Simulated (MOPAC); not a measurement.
# GeSiH4O (SMILES [SiH3][O][GeH]): PM6-D3H4, part 2 of 2

MOPAC 23.2.5.

## Step 3: The doublet cation: the energy at PM6-D3H4

The input, run.mop:

```
PM6-D3H4 CHARGE=1 UHF 1SCF DISP AUX(PRECISION=6) T=10M THREADS=1
job GeH4OSi

Si    -0.892380 +1     0.884697 +1    -0.297557 +1
O      0.228284 +1    -0.423356 +1    -0.027757 +1
Ge     1.524070 +1    -1.935724 +1     0.284196 +1
H     -1.808323 +1     0.522973 +1    -1.384658 +1
H     -0.133226 +1     2.086767 +1    -0.660380 +1
H     -1.646218 +1     1.117549 +1     0.939562 +1
H      2.383089 +1    -1.151259 +1     1.313312 +1
```

Run with:

```console
mopac run.mop
```

run.out:

```text
MOPAC v23.2.5
PM6-D3H4 CALCULATION RESULTS

 *  PM6-D3H4   - CORRECT DISPERSION AND HYDROGEN BOND TERMS USING THE D3H4 METHOD
 *  UHF        - UNRESTRICTED HARTREE-FOCK CALCULATION
 *
 *
 *
 *                 CHARGE ON SYSTEM = +1
 *
 *
 *
 *  1SCF       - DO 1 SCF AND THEN STOP
 *  THREADS=1  - MULTI-THREADING NOT USED
 *  AUX        - OUTPUT AUXILIARY INFORMATION
 *  DISP       - PRINT DISPERSION AND HYDROGEN BOND ENERGIES
PM6-D3H4 CHARGE=1 UHF 1SCF DISP AUX(PRECISION=6) T=10M THREADS=1
 job GeH4OSi

   ATOM   CHEMICAL          X               Y               Z
  NUMBER   SYMBOL      (ANGSTROMS)     (ANGSTROMS)     (ANGSTROMS)

     1      Si         -0.89238000  *   0.88469700  *  -0.29755700  *
     2       O          0.22828400  *  -0.42335600  *  -0.02775700  *
     3      Ge          1.52407000  *  -1.93572400  *   0.28419600  *
     4       H         -1.80832300  *   0.52297300  *  -1.38465800  *
     5       H         -0.13322600  *   2.08676700  *  -0.66038000  *
     6       H         -1.64621800  *   1.11754900  *   0.93956200  *
     7       H          2.38308900  *  -1.15125900  *   1.31331200  *

          CARTESIAN COORDINATES

    NO.       ATOM           X           Y           Z

     1        Si         -0.8924      0.8847     -0.2976
     2         O          0.2283     -0.4234     -0.0278
     3        Ge          1.5241     -1.9357      0.2842
     4         H         -1.8083      0.5230     -1.3847
     5         H         -0.1332      2.0868     -0.6604
     6         H         -1.6462      1.1175      0.9396
     7         H          2.3831     -1.1513      1.3133

           Empirical Formula: H4 O Si Ge  =     7 atoms

      MOLECULAR POINT GROUP   :   C1

          UHF CALCULATION, NO. OF ALPHA ELECTRONS =    9
                           NO. OF BETA  ELECTRONS =    8

 -------------------------------------------------------------------------------
 PM6-D3H4 CHARGE=1 UHF 1SCF DISP AUX(PRECISION=6) T=10M THREADS=1
 job GeH4OSi

     1SCF WAS SPECIFIED, SO BFGS WAS NOT USED
     SCF FIELD WAS ACHIEVED

                              PM6-D3H4 CALCULATION

          FINAL HEAT OF FORMATION =        274.83897 KCAL/MOL =    1149.92627 KJ/MOL

          TOTAL ENERGY            =     -11195.81673 KCAL/MOL = ELECTRONIC ENERGY + CORE-CORE REPULSION
          ENERGY OF ATOMS         =      11470.71747 KCAL/MOL
                              SUM =        274.90073 KCAL/MOL
          DISPERSION ENERGY       =         -0.38054 KCAL/MOL
          H - H CORRECTION ENERGY =          0.31878 KCAL/MOL
                              SUM =        274.83897 KCAL/MOL = FINAL HEAT OF FORMATION

          TOTAL ENERGY            =       -485.49656 EV
          ELECTRONIC ENERGY       =      -1123.29378 EV
          CORE-CORE REPULSION     =        637.79721 EV
          COSMO AREA              =        134.96 SQUARE ANGSTROMS
          COSMO VOLUME            =        126.37 CUBIC ANGSTROMS

          IONIZATION POTENTIAL    =         13.951997 EV
          ALPHA SOMO LUMO (EV)    =        -13.987 -6.651
          BETA  SOMO LUMO (EV)    =        -13.952 -8.133
          NO. OF ALPHA ELECTRONS  =          9
          NO. OF BETA  ELECTRONS  =          8
          MOLECULAR WEIGHT        =        120.7065         POINT GROUP:  C1

          MOLECULAR DIMENSIONS (Angstroms)

            Atom       Atom       Distance
            H     7    H     4     5.25833
           Ge     3    H     5     3.20831
            H     6   Ge     3     2.19670

          SCF CALCULATIONS        =          1

          WALL-CLOCK TIME         =      0.008 SECONDS
          COMPUTATION TIME        =      0.007 SECONDS

   ATOM   CHEMICAL          X               Y               Z
  NUMBER   SYMBOL      (ANGSTROMS)     (ANGSTROMS)     (ANGSTROMS)

     1      Si         -0.89238000  *   0.88469700  *  -0.29755700  *
     2       O          0.22828400  *  -0.42335600  *  -0.02775700  *
     3      Ge          1.52407000  *  -1.93572400  *   0.28419600  *
     4       H         -1.80832300  *   0.52297300  *  -1.38465800  *
     5       H         -0.13322600  *   2.08676700  *  -0.66038000  *
     6       H         -1.64621800  *   1.11754900  *   0.93956200  *
     7       H          2.38308900  *  -1.15125900  *   1.31331200  *

                             CARTESIAN COORDINATES

   1   Si       -0.892380000     0.884697000    -0.297557000
   2    O        0.228284000    -0.423356000    -0.027757000
   3   Ge        1.524070000    -1.935724000     0.284196000
   4    H       -1.808323000     0.522973000    -1.384658000
   5    H       -0.133226000     2.086767000    -0.660380000
   6    H       -1.646218000     1.117549000     0.939562000
   7    H        2.383089000    -1.151259000     1.313312000

           Empirical Formula: H4 O Si Ge  =     7 atoms

      MOLECULAR POINT GROUP   :   C1

          ALPHA EIGENVALUES
 -30.35187 -23.45833 -21.21630 -18.26084 -17.34988 -17.20183 -15.17315 -14.01834
 -13.98675  -6.65143  -4.75846  -3.71047  -2.75286  -1.81456  -1.80228  -1.04139
  -1.03119  -0.10891   1.81351   1.96943   1.99708

           BETA EIGENVALUES
 -29.93651 -22.87115 -20.53493 -17.72277 -17.03136 -16.80177 -13.98688 -13.95200
  -8.13312  -6.48241  -4.51970  -2.74804  -2.41405  -1.81044  -1.80263  -1.02000
  -0.99448  -0.06225   1.84115   1.97766   1.99836

              NET ATOMIC CHARGES AND DIPOLE CONTRIBUTIONS

  ATOM NO.   TYPE          CHARGE      No. of ELECS.   s-Pop       p-Pop       d-Pop
    1         Si           0.395363        3.6046     1.18099     1.69175     0.73190
    2          O          -0.799138        6.7991     1.72147     5.07767
    3         Ge           1.352599        2.6474     1.62204     1.02536
    4          H          -0.003717        1.0037     1.00372
    5          H          -0.004521        1.0045     1.00452
    6          H          -0.004873        1.0049     1.00487
    7          H           0.064287        0.9357     0.93571
 DIPOLE           X         Y         Z       TOTAL
 POINT-CHG.     4.638    -4.938     1.331     6.905
 HYBRID         0.398    -0.205     0.213     0.495
 SUM            5.036    -5.143     1.544     7.362

          ATOMIC ORBITAL ELECTRON POPULATIONS

     Atom    s        px        py        pz      x^2-y^2     xz        z^2       yz        xy
    1 Si   1.18099   0.53414   0.46665   0.69096   0.11570   0.25243   0.11395   0.08199   0.16784
    2  O   1.72147   1.68306   1.59665   1.79796
    3 Ge   1.62204   0.33422   0.40467   0.28647
    4  H   1.00372
    5  H   1.00452
    6  H   1.00487
    7  H   0.93571

                    (SZ)    =    0.500000
                    (S**2)  =    0.763357

          ATOMIC ORBITAL SPIN POPULATIONS

    Atom   Total    s     px     py     pz   x^2-y^2  xz     z^2    yz     xy
         Atomic
    1 Si -0.0038 -0.001 -0.001 -0.002 -0.001  0.000  0.003 -0.001 -0.000 -0.000
    2  O  0.1008  0.006  0.006  0.059  0.030
    3 Ge  0.4909  0.199  0.007  0.189  0.096
    4  H  0.0001  0.000
    5  H  0.0034  0.003
    6  H  0.0019  0.002
    7  H  0.4067  0.407

 *                    *
 * JOB ENDED NORMALLY *
 *                    *

 TOTAL JOB TIME:             0.01 SECONDS

 == MOPAC DONE ==
```

It took 0.04 s on 1 thread of Intel Xeon 6975P-C (Granite Rapids), shared host.

## Step 4: Summary of results

This closing draws on all 2 parts.

At PM6-D3H4:

| quantity | value |
| --- | --- |
| run 2, PM6-D3H4: heat of formation | 81.4 kcal/mol |
| run 2, PM6-D3H4: lowest harmonic wavenumber | 45 cm⁻¹ |
| run 2, PM6-D3H4: highest harmonic wavenumber | 2154 cm⁻¹ |
| run 2, PM6-D3H4: zero-point energy | 87.6 kJ/mol |
| doublet cation: total energy | -17.84167 Eh |
| doublet cation: HOMO energy (over α and β) | -13.95 eV |
| doublet cation: LUMO energy (over α and β) | -8.13 eV |
| doublet cation: dispersion energy | -1.59 kJ/mol |
| doublet cation: heat of formation | 274.8 kcal/mol |
| doublet cation: ⟨S²⟩ | 0.763 |
| vertical ionisation energy (to the doublet cation) | 8.388 eV |

What this shows: The vertical ionisation energy comes to 8.39 eV (809 kJ/mol). All 15 modes (run 2, PM6-D3H4) are real, so the shape is a minimum at this level.
